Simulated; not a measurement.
# KTe4F: the cost of one run

Computed with an electronic-structure code (DFT PBE, scalar-relativistic, plane waves, PAW, unless a step's input says otherwise).

1 further run of the same task is left out (it didn't finish).

## 1. The structure to begin with

The structure is trigonal, space group R3m (No. 160). The conventional cell has a = 6.102 Å, b = 6.102 Å, c = 15.683 Å, α = 90.00°, β = 90.00°, γ = 120.00°. Around K (site symmetry 3m) lie 4 F at 3.50 to 3.93 Å and 12 Te at 3.57 to 3.78 Å. Te (site symmetry m) is surrounded by 6 Te at 3.00 to 3.19 Å and 2 F at 3.46 Å and 3 K at 3.57 to 3.78 Å. Te (site symmetry 3m) has 6 Te at 3.12 to 3.19 Å and 3 K at 3.62 Å as nearest neighbours. F (site symmetry 3m) has 12 Te at 3.46 to 4.02 Å and 4 K at 3.50 to 3.93 Å as nearest neighbours.

Coordinates:

```
CELL_PARAMETERS angstrom
3.05098 1.76148 5.22760
-3.05098 1.76148 5.22760
0.00000 -3.52297 5.22760
ATOMIC_POSITIONS crystal
K 0.75937 0.75937 0.75937
Te 0.38099 0.87238 0.38099
Te 0.87238 0.38099 0.38099
Te 0.37403 0.37403 0.37403
Te 0.38099 0.38099 0.87238
F 0.98223 0.98223 0.98223
```

A structure generator made this guess: HoCdCu4 type (F-43m) distorted into a subgroup (R3m, No. 160). The dimensions are guesses.

## 2. A first look at the guess

Contents of input.yaml:

```yaml
crystal:
  lattice:
    - [3.05097887, 1.76148347, 5.22760291]
    - [-3.05097887, 1.76148347, 5.22760291]
    - [0.0, -3.52296694, 5.22760291]
  atoms:
    - { symbol: K, position: [0.75937087, 0.75937087, 0.75937087] }
    - { symbol: Te, position: [0.38099433, 0.87238117, 0.38099433] }
    - { symbol: Te, position: [0.87238117, 0.38099433, 0.38099433] }
    - { symbol: Te, position: [0.37403173, 0.37403173, 0.37403173] }
    - { symbol: Te, position: [0.38099433, 0.38099433, 0.87238117] }
    - { symbol: F, position: [0.98222756, 0.98222756, 0.98222756] }
basis:
  ecutwfc: 420
kpoints:
  mp_grid: { grid: [3, 3, 3] }
hamiltonian:
  xc: pbe
scf:
  occupations: { method: gaussian, width: 0.1 }
  lower_state_search: "off"
output:
  forces: true
  stress: true
  eigenvalues: true
```

On the command line:

```bash
$ dft run input.yaml --threads 1 --pin off --max-ram 2560MiB --backend cpu --events-out ev --progress --plain --runs-dir out
```

**Question.** How long does this run take on 1 thread of Arm Neoverse N1, shared host, and how much memory does it need?

About 11 s, with a peak of 0.4 GiB.
